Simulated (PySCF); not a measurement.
# B2F4: CCSD(T)/4-31G (sfX2C, Cartesian functions, max memory mb 1860)

Aim: an energy scan of B2F4. 

The results are computed with PySCF 2.14.0.

### Step 1. Starting point

The species is B2F4 (6 atoms), meant as a singlet with charge 0. The coordinates come from a GFN2-xTB relaxation.

Bond lengths: B1–F2 1.316 Å, B1–F3 1.316 Å, B1–B4 1.718 Å, B4–F5 1.316 Å, B4–F6 1.316 Å. Angles: F2–B1–F3 112.5°, F2–B1–B4 123.7°, F3–B1–B4 123.7°, B1–B4–F5 123.7°, B1–B4–F6 123.8°, F5–B4–F6 112.5°.

### Step 2. The energy along one coordinate at CCSD(T)/4-31G (sfX2C, Cartesian functions, max memory mb 1860)

The input, calc.py:

```python
# B2(F)4
import numpy
from pyscf import gto, cc
from scipy.spatial.transform import Rotation

mol = gto.M(
    atom=[
    ('B', (-0.399670, -0.717120, -0.252320)),
    ('F', (0.169780, -1.653840, -0.981170)),
    ('F', (-1.650490, -0.999850, 0.044010)),
    ('B', (0.400090, 0.716480, 0.253290)),
    ('F', (0.417730, 1.829460, -0.449240)),
    ('F', (1.062560, 0.824870, 1.385430)),
],
    verbose=3,
    cart=True,
    max_memory=1860,
    basis='4-31g',
)

x0 = mol.atom_coords(unit='angstrom')
axis = x0[0] - x0[3]
r0 = 89.353  # dihedral 5-4-1-2 of the start, degrees
axis /= numpy.linalg.norm(axis)
dm = None
scan, good = [], []
for r in [0, 40, 80, 120, 160]:
    xyz = x0.copy()
    xyz[[0, 1, 2]] = Rotation.from_rotvec(axis * numpy.radians(r - r0)).apply(x0[[0, 1, 2]] - x0[0]) + x0[0]
    mol.set_geom_(xyz, unit='angstrom')
    myscf = mol.RHF()
    myscf = myscf.x2c()
    myscf.kernel(dm0=dm)
    dm = myscf.make_rdm1()
    mycc = cc.CCSD(myscf)
    mycc.kernel()
    e_t = mycc.ccsd_t()
    etot = mycc.e_tot + e_t
    scan.append((r, etot))
    good.append(myscf.converged and mycc.converged)
    print('dihedral = %.1f deg   E = %.8f Eh   converged: %s' % (r, etot, good[-1]))

e0 = min(e for r, e in scan)
print('angle   E - Emin (kcal/mol)')
for r, e in scan:
    print('%6.3f %10.3f' % (r, (e - e0) * 627.5095))
```

Started as:

```sh
OMP_NUM_THREADS=1 python calc.py
```

Standard output:

```text
converged SCF energy = -447.133393597984
E(CCSD) = -447.7313845300495  E_corr = -0.5979909320655392
CCSD(T) correction = -0.0112817201751083
dihedral = 0.0 deg   E = -447.74266625 Eh   converged: True
converged SCF energy = -447.13328009364
E(CCSD) = -447.7311066325389  E_corr = -0.5978265388990911
CCSD(T) correction = -0.0112332806194999
dihedral = 40.0 deg   E = -447.74233991 Eh   converged: True
converged SCF energy = -447.133284811479
E(CCSD) = -447.7308832838704  E_corr = -0.5975984723914147
CCSD(T) correction = -0.0111726569157267
dihedral = 80.0 deg   E = -447.74205594 Eh   converged: True
converged SCF energy = -447.133262338905
E(CCSD) = -447.7309522979855  E_corr = -0.5976899590801696
CCSD(T) correction = -0.0111961756611667
dihedral = 120.0 deg   E = -447.74214847 Eh   converged: True
converged SCF energy = -447.133351012601
E(CCSD) = -447.7312962248011  E_corr = -0.5979452122005555
CCSD(T) correction = -0.0112677705391334
dihedral = 160.0 deg   E = -447.74256400 Eh   converged: True
angle   E - Emin (kcal/mol)
 0.000      0.000
40.000      0.205
80.000      0.383
120.000      0.325
160.000      0.064
```

Run time: 2.2 min. Hardware: 1 thread of AMD EPYC (Zen 3), shared host; peak memory 0.25 GiB.

The scan, from its lowest point:

| F5–B4–B1–F2 (°) | energy (kJ/mol) |
| --- | --- |
| 0.000 | 0.0 |
| 40.000 | 0.9 |
| 80.000 | 1.6 |
| 120.000 | 1.4 |
| 160.000 | 0.3 |
